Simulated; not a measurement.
**YSb: how the settings move a single-point run**

How sensitive is a single-point run of YSb to its settings? A reference run comes first, then six runs with altered input. The cell is built on a prototype (h-MgO type) and needn't be the phase found in nature.

Program: an electronic-structure code. Level of theory: reference: DFT, PBE, plane waves, PAW. These are calculated values, not measurements.

4 further runs of the same task are left out: 2 for a known fault of the program, 2 that didn't finish.

### Step 1. The system as given

Symmetry: P6_3/mmc, No. 194, hexagonal system. The conventional cell has a = 5.274 Å, b = 5.274 Å, c = 6.135 Å, α = 90.00°, β = 90.00°, γ = 120.00°. Y (site symmetry -6m2) is surrounded by 5 Sb at 3.05 to 3.07 Å. Sb (site symmetry -6m2) has 5 Y at 3.05 to 3.07 Å as nearest neighbours.

Coordinates:

```
CELL_PARAMETERS angstrom
5.27410 0.00000 0.00000
-2.63705 4.56751 0.00000
0.00000 0.00000 6.13530
ATOMIC_POSITIONS crystal
Y 0.33333 0.66667 0.25000
Y 0.66667 0.33333 0.75000
Sb 0.66667 0.33333 0.25000
Sb 0.33333 0.66667 0.75000
```

### Step 2. Baseline

input.yaml reads:

```yaml
crystal:
  lattice:
    - [5.2741048531, 0.0, 0.0]
    - [-2.6370524266, 4.567508785, 0.0]
    - [0.0, 0.0, 6.1353018478]
  atoms:
    - { symbol: "Y", position: [0.3333333333, 0.6666666667, 0.25] }
    - { symbol: "Y", position: [0.6666666667, 0.3333333333, 0.75] }
    - { symbol: Sb, position: [0.6666666667, 0.3333333333, 0.25] }
    - { symbol: Sb, position: [0.3333333333, 0.6666666667, 0.75] }
kpoints:
  mp_grid: { grid: [6, 6, 4] }
hamiltonian:
  xc: pbe
scf:
  occupations: { method: fermi_dirac, width: 0.02 }
  n_extra_bands: 5
output:
  forces: true
  stress: true
  eigenvalues: true
  write_density: true
  write_potential: true
  elf: true
  volumetric_format: npy
```

Command:

```console
$ dft run input.yaml --threads 4 --pin off --max-ram 3686MiB --backend cpu --events-out ev --progress --plain --runs-dir out
```

Log, cut to the lines that bear on the results:

```text
Warning: RAYON_NUM_THREADS=4 ignored (pool sized by the plan → 4); use --threads N
scf.n_extra_bands = 5 over 26 filled bands (N_el = 52.0): the run solves 31 bands
[...]
Pseudopotentials: kind: paw
Pseudopotential: Y, paw, valence charge 11, recommended cutoff 420 eV (normal), Y.paw
Pseudopotential: Sb, paw, valence charge 15, recommended cutoff 420 eV (normal), Sb.paw
Functional definition: PBE
[...]
Crystal: 4 atoms, lattice volume = 147.796 Å³
Basis set: ecut = 420 eV, 2943 PW (Γ), exchange–correlation on 72×72×90 points (8 copies of the dense FFT grid, shifted against one another)
Bands: 31, of which v1, the nominal top of the filled ones, is band 26 counted from 1 (25 counted from 0)
Symmetry: 24 space group operations
Space group: P63/mmc (ITA 194), of the structure as read, at distance tolerance 5.3e-5 Å
k-points: 21 of 144
[...]
SCF iter   1: F=—  HF=-20670.071153 eV  |F-HF|=—  |Δ(HF+E_count)|=         —  Δρ=1.17e-3  dr2=1.85e-3  ethr=1.77e-3  ⟨swp⟩=7.1  Hψ=2699  notcnv=0
[...]
SCF iter   7: F=-20670.074354 eV  HF=-20670.074354 eV  |F-HF|=1.37e-8  |Δ(HF+E_count)|=   1.81e-7  Δρ=2.99e-6  dr2=1.18e-8  ethr=1.92e-10  ⟨swp⟩=10.2  Hψ=4537  notcnv=0
[...]
SCF converged after 7 iterations
Free energy (F): -20670.074354 eV
[...]
E sigma→0 (E₀):  -20670.074147 eV
Entropy (-TS):   -0.000413 eV (-0.103 meV/atom)
Fermi energy:    7.394123 eV
[...]
--- Forces (eV/Å), atoms counted from 1 ---
  atom   1  Y      0.00000000    -0.00000000     0.00000000
  atom   2  Y      0.00000000     0.00000000     0.00000000
  atom   3  Sb     0.00000000     0.00000000     0.00000000
  atom   4  Sb     0.00000000    -0.00000000     0.00000000
[...]
--- Stress (GPa, compression-positive) ---
        0.252524      -0.000000       0.000000
        0.000000       0.252524       0.000000
        0.000000       0.000000      -0.001385
  P = ⅓ Tr σ = 0.1679 GPa (1.679 kbar)
--- Band table (eV; the first three rows and the last of 21) ---
[...]
```

Run time: 4 s. Hardware: 4 threads of an x86-64 CPU, shared host; peak memory 0.53 GiB.

### Step 3. A further run, with the input changed

Changes to input.yaml since step 2:

```diff
@@ -17,2 +17,3 @@
   n_extra_bands: 5
+  max_iter: 84
 output:
@@ -21,5 +22,4 @@
   eigenvalues: true
-  write_density: true
-  write_potential: true
-  elf: true
-  volumetric_format: npy
+magnetization:
+  spin_polarized: true
+  initial_magnetization: 6.0
```

Command:

```console
$ dft run input.yaml --threads 4 --pin off --max-ram 3686MiB --backend cpu --events-out ev --progress --plain --runs-dir out
```

Log, cut to the lines that bear on the results:

```text
Warning: the band count 31 (scf.n_extra_bands) hosts the net moment |M| = 6.0000 μB (N_el = 52) but caps the reachable moment at 2·n_bands − N_el = 10.0000 μB, below the 35 bands that the automatic rule leaves for it — a moment growing past the seed, or the majority channel's smearing [...]
Warning: where an SCF of this run starts from atoms to list the orders of its open shells, Y (sites 0, 1, from 0) starts with 1.00 μB on its 4d shell, in the place of the 1.50 μB that the deck gives it: its open shells can hold no more by Hund's first rule. To start from spheres of the [...]
Warning: RAYON_NUM_THREADS=4 ignored (pool sized by the plan → 4); use --threads N
scf.n_extra_bands = 5 over 26 filled bands (N_el = 52.0): the run solves 31 bands
[...]
Pseudopotentials: kind: paw
Pseudopotential: Y, paw, valence charge 11, recommended cutoff 420 eV (normal), Y.paw
Pseudopotential: Sb, paw, valence charge 15, recommended cutoff 420 eV (normal), Sb.paw
Functional definition: PBE
[...]
Crystal: 4 atoms, lattice volume = 147.796 Å³
Basis set: ecut = 420 eV, 2943 PW (Γ), exchange–correlation on 72×72×90 points (8 copies of the dense FFT grid, shifted against one another)
Bands: 31, of which v1, the nominal top of the filled ones, is band 26 counted from 1 (25 counted from 0)
[...]
WARN: the starting moments were not kept: the SCF closed with an absolute magnetisation of 1.6e-6 μB, where they sum to 6 μB in size (4 sites). That is at most 0.1 of that sum. Measured as dr2_m measures the in/out step, that magnetisation stands 1.0e-13 eV from none, at or under the [...]
SCF converged after 12 iterations
Magnetization: -0.0000 μB (26.0000 up, 26.0000 down)
Absolute magnetization: 0.0000 μB (∫|ρ↑−ρ↓|, with the PAW one-centre terms)
Spin contamination: 0.0000 ħ² per cell (⟨S²⟩ above its minimum at these occupations)
Per-site moments (μB) at R_I (Å): [(1.1230262174453203e-7, 1.2560649158760169), (1.123026217958804e-7, 1.2560649158760169), (-1.6343308925038337e-7, 1.2560649158760169), (-1.63433089137981e-7, 1.2560649158760169)]
Free energy (F): -20670.074354 eV
[...]
E sigma→0 (E₀):  -20670.074147 eV
Entropy (-TS):   -0.000413 eV (-0.103 meV/atom)
Fermi energy:    7.394120 eV
[...]
--- Forces (eV/Å), atoms counted from 1 ---
  atom   1  Y     -0.00000000    -0.00000000     0.00000000
  atom   2  Y      0.00000000     0.00000000     0.00000000
  atom   3  Sb     0.00000000     0.00000000     0.00000000
  atom   4  Sb     0.00000000    -0.00000000     0.00000000
[...]
--- Stress (GPa, compression-positive) ---
        0.252602      -0.000000       0.000000
       -0.000000       0.252602       0.000000
        0.000000       0.000000      -0.001441
  P = ⅓ Tr σ = 0.1679 GPa (1.679 kbar)
--- Band table (eV; the first three rows and the last of 42) ---
[...]
```

It took 8.3 s on 4 threads of an x86-64 CPU, shared host; peak memory 0.61 GiB.

### Step 4. Can this result be trusted?

The program finished normally, with warnings (given moment on shells, moment headroom below auto, seeded moment not kept). Its log warns: «the band count 31 (scf.n_extra_bands) hosts the net moment |M| = 6.0000 μB (N_el = 52) but caps the reachable moment at 2·n_bands − N_el = 10.0000 μB ...»

In the input, magnetization.spin_polarized is true; magnetization.initial_magnetization is 6.0. The starting moment is not one that the system holds. In a periodic run it is only a start, and the SCF did not keep it. The run ends with a total moment of 0.00 μB.

To undo it: delete magnetization.spin_polarized and magnetization.initial_magnetization (the default then holds).

With the changed spin polarisation the energy stays within 0.5 meV/atom: no moment survives, so both runs end on the same non-magnetic state.

### Step 5. Changing settings: ecutwfc 750

Changes to input.yaml since step 2:

```diff
@@ -21,5 +21,3 @@
   eigenvalues: true
-  write_density: true
-  write_potential: true
-  elf: true
-  volumetric_format: npy
+basis:
+  ecutwfc: 750
```

Command:

```console
$ dft run input.yaml --threads 4 --pin off --max-ram 3686MiB --backend cpu --events-out ev --progress --plain --runs-dir out
```

Log, cut to the lines that bear on the results:

```text
Warning: RAYON_NUM_THREADS=4 ignored (pool sized by the plan → 4); use --threads N
scf.n_extra_bands = 5 over 26 filled bands (N_el = 52.0): the run solves 31 bands
[...]
Pseudopotentials: kind: paw
Pseudopotential: Y, paw, valence charge 11, recommended cutoff 420 eV (normal), Y.paw
Pseudopotential: Sb, paw, valence charge 15, recommended cutoff 420 eV (normal), Sb.paw
Functional definition: PBE
[...]
Crystal: 4 atoms, lattice volume = 147.796 Å³
Basis set: ecut = 750 eV, 6873 PW (Γ), exchange–correlation on 96×96×120 points (8 copies of the dense FFT grid, shifted against one another)
Bands: 31, of which v1, the nominal top of the filled ones, is band 26 counted from 1 (25 counted from 0)
Symmetry: 24 space group operations
Space group: P63/mmc (ITA 194), of the structure as read, at distance tolerance 5.3e-5 Å
k-points: 21 of 144
[...]
SCF iter   1: F=—  HF=-20670.074538 eV  |F-HF|=—  |Δ(HF+E_count)|=         —  Δρ=1.20e-3  dr2=1.87e-3  ethr=1.77e-3  ⟨swp⟩=6.8  Hψ=2817  notcnv=0
[...]
SCF iter   7: F=-20670.077604 eV  HF=-20670.077604 eV  |F-HF|=1.29e-8  |Δ(HF+E_count)|=   1.88e-7  Δρ=2.70e-6  dr2=1.08e-8  ethr=1.92e-10  ⟨swp⟩=7.3  Hψ=3004  notcnv=0
[...]
SCF converged after 7 iterations
Free energy (F): -20670.077604 eV
[...]
E sigma→0 (E₀):  -20670.077397 eV
Entropy (-TS):   -0.000413 eV (-0.103 meV/atom)
Fermi energy:    7.394153 eV
[...]
--- Forces (eV/Å), atoms counted from 1 ---
  atom   1  Y      0.00000000    -0.00000000     0.00000000
  atom   2  Y     -0.00000000     0.00000000     0.00000000
  atom   3  Sb     0.00000000     0.00000000     0.00000000
  atom   4  Sb     0.00000000    -0.00000000     0.00000000
[...]
--- Stress (GPa, compression-positive) ---
        0.253038      -0.000000       0.000000
        0.000000       0.253038       0.000000
        0.000000       0.000000      -0.001174
  P = ⅓ Tr σ = 0.1683 GPa (1.683 kbar)
--- Band table (eV; the first three rows and the last of 21) ---
[...]
```

Wall time 7.4 s (4 threads of an x86-64 CPU, shared host); peak memory 0.77 GiB.

Changing the cutoff moves the energy by -0.8 meV/atom. More plane waves (750 against 420 eV) lower the energy, so the reference carries about that much basis error.

### Step 6. A further run, with the input changed

Changes to input.yaml since step 2:

```diff
@@ -17,2 +17,3 @@
   n_extra_bands: 5
+  max_iter: 99
 output:
@@ -21,5 +22,4 @@
   eigenvalues: true
-  write_density: true
-  write_potential: true
-  elf: true
-  volumetric_format: npy
+magnetization:
+  spin_polarized: true
+  initial_magnetization: 0.5
```

Command:

```console
$ dft run input.yaml --threads 4 --pin off --max-ram 3686MiB --backend cpu --events-out ev --progress --plain --runs-dir out
```

Log, cut to the lines that bear on the results:

```text
Warning: the band count 31 (scf.n_extra_bands) hosts the net moment |M| = 0.5000 μB (N_el = 52) but caps the reachable moment at 2·n_bands − N_el = 10.0000 μB, below the 32 bands that the automatic rule leaves for it — a moment growing past the seed, or the majority channel's smearing [...]
Warning: RAYON_NUM_THREADS=4 ignored (pool sized by the plan → 4); use --threads N
scf.n_extra_bands = 5 over 26 filled bands (N_el = 52.0): the run solves 31 bands
[...]
Pseudopotentials: kind: paw
Pseudopotential: Y, paw, valence charge 11, recommended cutoff 420 eV (normal), Y.paw
Pseudopotential: Sb, paw, valence charge 15, recommended cutoff 420 eV (normal), Sb.paw
Functional definition: PBE
[...]
Crystal: 4 atoms, lattice volume = 147.796 Å³
Basis set: ecut = 420 eV, 2943 PW (Γ), exchange–correlation on 72×72×90 points (8 copies of the dense FFT grid, shifted against one another)
Bands: 31, of which v1, the nominal top of the filled ones, is band 26 counted from 1 (25 counted from 0)
Symmetry: 24 space group operations
Space group: P63/mmc (ITA 194), of the structure as read, at distance tolerance 5.3e-5 Å
[...]
WARN: the starting moments were not kept: the SCF closed with an absolute magnetisation of 3.6e-6 μB, where they sum to 0.5 μB in size (4 sites). That is at most 0.1 of that sum. Measured as dr2_m measures the in/out step, that magnetisation stands 3.4e-13 eV from none, at or under the [...]
SCF converged after 11 iterations
Magnetization: 0.0000 μB (26.0000 up, 26.0000 down)
Absolute magnetization: 0.0000 μB (∫|ρ↑−ρ↓|, with the PAW one-centre terms)
Spin contamination: 0.0000 ħ² per cell (⟨S²⟩ above its minimum at these occupations)
Per-site moments (μB) at R_I (Å): [(3.3971280398471616e-7, 1.2560649158760169), (3.397128038322525e-7, 1.2560649158760169), (-4.978323422713179e-7, 1.2560649158760169), (-4.978323420635159e-7, 1.2560649158760169)]
Free energy (F): -20670.074354 eV
[...]
E sigma→0 (E₀):  -20670.074147 eV
Entropy (-TS):   -0.000413 eV (-0.103 meV/atom)
Fermi energy:    7.394119 eV
[...]
--- Forces (eV/Å), atoms counted from 1 ---
  atom   1  Y     -0.00000000    -0.00000000     0.00000000
  atom   2  Y      0.00000000     0.00000000     0.00000000
  atom   3  Sb     0.00000000     0.00000000     0.00000000
  atom   4  Sb    -0.00000000    -0.00000000     0.00000000
[...]
--- Stress (GPa, compression-positive) ---
        0.252617      -0.000000       0.000000
       -0.000000       0.252617       0.000000
        0.000000       0.000000      -0.001442
  P = ⅓ Tr σ = 0.1679 GPa (1.679 kbar)
--- Band table (eV; the first three rows and the last of 42) ---
[...]
```

Run time: 7.9 s. Hardware: 4 threads of an x86-64 CPU, shared host; peak memory 0.59 GiB.

(Continued in part 2 of 2.)
